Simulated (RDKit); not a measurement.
# SiPN2H5 (SMILES N[SiH]1NP1) at UFF

Aim: a structure relaxation of SiPN2H5. 

The results are computed with RDKit 2026.09.1.

## Step 1: The molecule

SiPN2H5 has 9 atoms, charge 0, and is taken as a singlet. As SMILES, `N[SiH]1NP1`. The coordinates come from a GFN2-xTB relaxation. This is one conformer, not always the lowest. The run starts from this shape.

Bond lengths: N1–Si2 1.717 Å, Si2–N3 1.740 Å, Si2–P4 2.211 Å, N3–P4 1.791 Å, N1–H5 1.008 Å, N1–H6 1.007 Å, Si2–H7 1.447 Å, N3–H8 1.008 Å, P4–H9 1.402 Å. Some angles: N1–Si2–N3 117.2°, N1–Si2–P4 122.9°, N3–Si2–P4 52.3°, Si2–N3–P4 77.5°, Si2–P4–N3 50.2°, N1–Si2–H7 110.7°, N3–Si2–H7 121.4°, P4–Si2–H7 121.0°, Si2–N1–H5 118.2°, Si2–N1–H6 118.3°.

## Step 2: A structure relaxation at UFF

The input, mol.xyz:

```xyz
9

N     -1.105450     1.209840     0.040760
Si     0.405080     0.440420     0.314550
N      0.809780    -0.907590    -0.709180
P      0.581650    -1.688110     0.886340
H     -1.909780     0.628980    -0.138200
H     -1.126910     2.018300    -0.560040
H      1.404400     1.405860     0.720060
H      1.689340    -1.063440    -1.175470
H     -0.748110    -2.044260     0.621180
```

The input, job.py:

```python
import json
import numpy as np
from rdkit import Chem
from rdkit.Chem import AllChem
from rdkit.Chem import rdDetermineBonds

molecule = Chem.MolFromXYZFile("mol.xyz")
rdDetermineBonds.DetermineBonds(molecule, charge=0)
print("perceived SMILES:", Chem.MolToSmiles(Chem.RemoveHs(molecule)))
symbols = [a.GetSymbol() for a in molecule.GetAtoms()]
start = molecule.GetConformer().GetPositions().copy()

ff = AllChem.UFFGetMoleculeForceField(molecule)
e0 = ff.CalcEnergy()
print(f"start   E = {e0:.5f} kcal/mol")
path, flag, n = [], 1, 0
while flag and n < 2000:
    flag = ff.Minimize(maxIts=20, forceTol=0.0001)
    n += 20
    path.append((n, ff.CalcEnergy(), molecule.GetConformer().GetPositions().tolist()))
    print(f"{n:5d}   E = {path[-1][1]:.5f} kcal/mol")
print("converged" if flag == 0 else "iteration limit reached")
final = molecule.GetConformer().GetPositions()
for a, p in zip(symbols, final):
    print(f"{a:<2} {p[0]:11.5f} {p[1]:11.5f} {p[2]:11.5f}")
print(f"energy gained {e0 - path[-1][1]:.4f} kcal/mol")
json.dump(dict(symbols=symbols, start=start.tolist(), start_energy=e0, energy=path[-1][1], final=final.tolist(), path=path, success=flag == 0), open("results.json", "w"))
```

Run with:

```sh
$ python job.py
```

Output:

```text
perceived SMILES: N[Si@@H]1NP1
start   E = 216.55926 kcal/mol
   20   E = 193.46781 kcal/mol
   40   E = 193.40691 kcal/mol
   60   E = 193.40226 kcal/mol
   80   E = 193.40177 kcal/mol
  100   E = 193.40151 kcal/mol
  120   E = 193.40136 kcal/mol
converged
N     -1.13942     1.21376     0.20123
Si     0.47829     0.47192     0.39718
N      0.70500    -0.83443    -0.79278
P      0.44695    -1.69994     0.77033
H     -1.81642     0.44195     0.01099
H     -1.09843     1.79619    -0.66464
H      1.68140     1.31218     0.49345
H      1.72941    -0.87898    -0.99096
H     -0.98678    -1.82267     0.57520
energy gained 23.1579 kcal/mol
```

Wall time 0.26 s (1 thread of Arm Neoverse N1, shared host).

The path in brief:

| step | energy from the first frame kept (eV) |
| --- | --- |
| 20 | 0.0000 |
| 40 | -0.0026 |
| 60 | -0.0028 |
| 80 | -0.0029 |
| 100 | -0.0029 |
| 120 | -0.0029 |

After the run. Bond lengths: N1–Si2 1.790 Å, Si2–N3 1.782 Å, Si2–P4 2.204 Å, N3–P4 1.805 Å, N1–H5 1.044 Å, N1–H6 1.044 Å, Si2–H7 1.471 Å, N3–H8 1.044 Å, P4–H9 1.452 Å. Some angles: N1–Si2–N3 110.2°, N1–Si2–P4 114.5°, N3–Si2–P4 52.6°, Si2–N3–P4 75.8°, Si2–P4–N3 51.6°, N1–Si2–H7 120.6°, N3–Si2–H7 111.0°, P4–Si2–H7 124.3°, Si2–N1–H5 107.4°, Si2–N1–H6 106.6°.

## Step 3: Outcome

At UFF:

```
                      quantity       value
steric energy (arbitrary zero)  0.30820 Eh
```

At the final geometry: Bond lengths: N1–Si2 1.790 Å, Si2–N3 1.782 Å, Si2–P4 2.204 Å, N3–P4 1.805 Å, N1–H5 1.044 Å, N1–H6 1.044 Å, Si2–H7 1.471 Å, N3–H8 1.044 Å, P4–H9 1.452 Å. Some angles: N1–Si2–N3 110.2°, N1–Si2–P4 114.5°, N3–Si2–P4 52.6°, Si2–N3–P4 75.8°, Si2–P4–N3 51.6°, N1–Si2–H7 120.6°, N3–Si2–H7 111.0°, P4–Si2–H7 124.3°, Si2–N1–H5 107.4°, Si2–N1–H6 106.6°. The optimisation took 120 steps and changed the energy by -1.004 eV.
